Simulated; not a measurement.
**Lead, hcp: r²SCAN0 after r²SCAN**

Aim: see what exact exchange does to the levels, and what it costs. Spin polarisation is left out. The geometry was relaxed under r²SCAN beforehand and is kept. Exact exchange is dear, so the k-mesh is coarse, and r²SCAN is run on the same mesh for comparison.

Program: an electronic-structure code. Level of theory: DFT, plane waves (500 eV) with PBE-made PAW files, scalar-relativistic; functionals as named at each step. These are calculated values, not measurements.

## (1) Starting point

The structure is hexagonal, space group P6_3/mmc (No. 194). Conventional cell: a = 3.517 Å, b = 3.517 Å, c = 5.783 Å, α = 90.00°, β = 90.00°, γ = 120.00°. Pb (site symmetry -6m2) has 12 Pb at 3.52 to 3.53 Å as nearest neighbours.

Coordinates:

```
Pb
1.0
     3.51729    0.00000    0.00000
    -1.75865    3.04607    0.00000
     0.00000    0.00000    5.78264
Pb
2
Direct
  0.33333 0.66667 0.25000
  0.66667 0.33333 0.75000
```

## (2) r²SCAN on the coarse mesh

The run with r²SCAN.

Input file input.yaml:

```yaml
crystal:
  lattice:
    - [3.5172937342, 0.0, 0.0]
    - [-1.7586468671, 3.0460657264, 0.0]
    - [0.0, 0.0, 5.7826391619]
  atoms:
    - { symbol: Pb, position: [0.3333333333, 0.6666666667, 0.25] }
    - { symbol: Pb, position: [0.6666666667, 0.3333333333, 0.75] }
hamiltonian:
  xc: r2scan
  pseudopotentials:
    kind: paw
    paw:
      Pb: "pseudopotentials/Pb.paw"
basis:
  ecutwfc: 500
  fft_grid_basis: typed
kpoints:
  mp_grid: { grid: [5, 5, 3], shift: [0, 0, 0] }
magnetization:
  spin_polarized: false
scf:
  occupations: { method: fermi_dirac, width: 0.1 }
output:
  write_density: true
  write_potential: true
  elf: true
  volumetric_format: npy
```

Command:

```console
dft run input.yaml --threads 4 --pin off --max-ram 8192MiB --backend cpu --events-out ev --progress --plain --runs-dir out
```

The program printed, cut to the lines that bear on the results:

```text
Warning: RAYON_NUM_THREADS=4 ignored (pool sized by the plan → 4); use --threads N
[...]
Pseudopotentials: kind: paw
Pseudopotential: Pb, paw, valence charge 14, recommended cutoff 500 eV (meta_gga), <dir>
Functional definition: r2SCAN
[...]
Crystal: 2 atoms, lattice volume = 61.955 Å³
Basis set: ecut = 500 eV, 1581 PW (Γ), exchange–correlation on 108×108×180 points (64 copies of the dense FFT grid, shifted against one another)
Bands: 18, of which v1, the nominal top of the filled ones, is band 14 counted from 1 (13 counted from 0)
Symmetry: 24 space group operations
Space group: P63/mmc (ITA 194), of the structure as read, at distance tolerance 4.0e-5 Å
k-points: 10 of 75
[...]
SCF iter   1: F=—  HF=-23841.726093 eV  |F-HF|=—  |Δ(HF+E_count)|=         —  Δρ=6.32e-3  dr2=1.91e-2  dr2_τ=1.15e-3  ethr=1.77e-3  ⟨swp⟩=6.0  Hψ=919  notcnv=0
[...]
SCF iter   7: F=-23841.725011 eV  HF=-23841.725011 eV  |F-HF|=2.36e-8  |Δ(HF+E_count)|=   4.49e-7  Δρ=5.76e-6  dr2=3.32e-8  dr2_τ=1.80e-10  ethr=3.57e-10  ⟨swp⟩=5.7  Hψ=602  notcnv=0
[...]
SCF converged after 7 iterations
Free energy (F): -23841.725011 eV
[...]
E sigma→0 (E₀):  -23841.701043 eV
Entropy (-TS):   -0.047937 eV (-23.968 meV/atom)
Fermi energy:    10.238062 eV
[...]
--- Band table (eV; the first three rows and the last of 10) ---
  k-point 0: bands = ["-7.1970", "-7.1751", "-7.1312", "-7.1312", "-7.1113", "-7.1113", "-7.0704", "-7.0704", "-6.9089", "-6.9089", "-1.5478", "2.0762", "6.3104", "16.3196", "16.3196", "18.1196", "18.1219", "18.1219"]
[...]
```

Run time: 0.77 s. Hardware: 4 threads of Arm Neoverse V2, shared host; peak memory 0.4 GiB.

Density in a lattice plane of the grid's cell (edges 3.52 and 5.78 Å, at 0.333 of the third edge), which holds Pb.

Ten even steps from ' ' (0.07 e/Å³) to '@' (9.52 e/Å³):
```
                            
                  ....      
              ..::----::..  
            ..::++####==::  
            ..--##@@@@++::  
            ..::++####==::  
              ..::----::..  
                  ....      
                            
                            
                            
                            
                            
                            
                            
                            
                            
                            
                            
                            
```
Columns run along the first of these edges and rows up along the second, over one cell in 14 and 20 even steps from the bottom left corner. Atoms in the plane (fractional): Pb at (0.67, 0.75).

ELF in the same plane.

Values, 12 rows by 8 columns:
```
0.28 0.17 0.20 0.31 0.37 0.40 0.39 0.36
0.35 0.22 0.27 0.37 0.36 0.13 0.19 0.40
0.36 0.24 0.29 0.40 0.21 0.00 0.02 0.34
0.35 0.22 0.27 0.37 0.36 0.14 0.19 0.40
0.28 0.17 0.20 0.32 0.37 0.41 0.40 0.36
0.18 0.19 0.18 0.19 0.26 0.30 0.29 0.23
0.28 0.33 0.32 0.25 0.19 0.17 0.17 0.20
0.35 0.37 0.37 0.33 0.24 0.17 0.18 0.28
0.36 0.40 0.39 0.35 0.26 0.17 0.19 0.30
0.35 0.37 0.37 0.33 0.24 0.17 0.18 0.28
0.28 0.33 0.32 0.25 0.19 0.17 0.18 0.20
0.18 0.18 0.18 0.19 0.26 0.30 0.29 0.23
```
Columns run along the first of these edges and rows up along the second, over one cell in 8 and 12 even steps from the bottom left corner. Atoms in the plane (fractional): Pb at (0.67, 0.75).

Both are smooth fields of the valence electrons: close to the nuclei they are not physical.

## (3) r²SCAN0, coarse mesh

The run with r²SCAN0.

Changes to input.yaml since step 2:

```diff
@@ -9,3 +9,3 @@
 hamiltonian:
-  xc: r2scan
+  xc: r2scan0
   pseudopotentials:
@@ -23,6 +23 @@
   occupations: { method: fermi_dirac, width: 0.1 }
-output:
-  write_density: true
-  write_potential: true
-  elf: true
-  volumetric_format: npy
```

Command:

```console
dft run input.yaml --threads 4 --pin off --max-ram 8192MiB --backend cpu --events-out ev --progress --plain --runs-dir out
```

The program printed, cut to the lines that bear on the results:

```text
Warning: RAYON_NUM_THREADS=4 ignored (pool sized by the plan → 4); use --threads N
[...]
[... 2 set-up lines as earlier in the session ...]
Functional definition: r2SCAN0
[...]
Crystal: 2 atoms, lattice volume = 61.955 Å³
Basis set: ecut = 500 eV, 1581 PW (Γ), exchange–correlation on 108×108×180 points (64 copies of the dense FFT grid, shifted against one another)
Bands: 18, of which v1, the nominal top of the filled ones, is band 14 counted from 1 (13 counted from 0)
[... 2 set-up lines as earlier in the session ...]
k-points: 10 of 75
[...]
SCF iter   1: F=—  HF=-23841.723530 eV  |F-HF|=—  |Δ(HF+E_count)|=         —  Δρ=6.01e-3  dr2=1.69e-2  dr2_τ=1.03e-3  ethr=1.77e-3  ⟨swp⟩=6.7  Hψ=760  notcnv=0
[...]
Frozen-core exchange: fock
[...]
hybrid SCF converged: 2 outer / 12 inner (+9 warm-up), last move |dexx| = 1.82e-6 eV, tail = 7.48e-8 eV
Stability not checked: this state was not tested for a lower state beside it, because the functional holds exact exchange (a hybrid, or Hartree-Fock), whose exchange loop this test does not read (fock_operator; see scf.lower_state_search)
Free energy (F): -23836.508328 eV
Frozen-core exchange: fock
[...]
E sigma→0 (E₀):  -23836.494576 eV
Entropy (-TS):   -0.027504 eV (-13.752 meV/atom)
Fermi energy:    9.972006 eV
[...]
--- Band table (eV; the first three rows and the last of 10) ---
  k-point 0: bands = ["-9.3987", "-9.3697", "-9.3233", "-9.3233", "-9.3027", "-9.3027", "-9.2591", "-9.2591", "-9.0936", "-9.0936", "-3.2335", "0.8366", "5.2732", "17.2029", "17.2029", "19.0960", "19.0960"]
[...]
  guard bands above this table: 1 of the run's 18 bands, where the rule asks 2: the bands that hold charge and the lowest empty level above them stay in the table. The solve was not asked for them (output.publish_guard_bands: true or output.eigenvalues: true publishes all)
```

It took 6 s on 4 threads of Arm Neoverse V2, shared host; peak memory 1.2 GiB.

## (4) The functionals compared

| functional | gap on the mesh | Fermi energy (eV) | SCF cycles | exchange loops | CPU time |
| --- | --- | --- | --- | --- | --- |
| r²SCAN | none (levels filled in part) | 10.238 | 7 | - | 2.3 s |
| r²SCAN0 | none (levels filled in part) | 9.972 | 21 | 2 | 19 s |

## (5) Outcome

| quantity | value |
| --- | --- |
| r²SCAN: gap | none (levels filled in part) |
| r²SCAN0: gap | none (levels filled in part) |
| r²SCAN0: SCF cycles, exchange loops | 21, 2 |
| r²SCAN0: CPU time over that of r²SCAN | 8 |
| r²SCAN0: relative to fcc | +8 meV/atom |

Both r²SCAN and r²SCAN0 leave levels filled in part. r²SCAN0 cost 8 times the CPU time of r²SCAN. The exchange operator of r²SCAN0 was renewed in 2 outer loops. The dense-mesh value adds +12.3 meV/atom, the change that r²SCAN shows between the coarse mesh and its own dense run (not shown). Under r²SCAN0 it lies 8 meV/atom above fcc (computed apart in the same way); on such meshes a few tens of meV are uncertain for metals. The total energies in the logs cannot be compared from one functional to another.
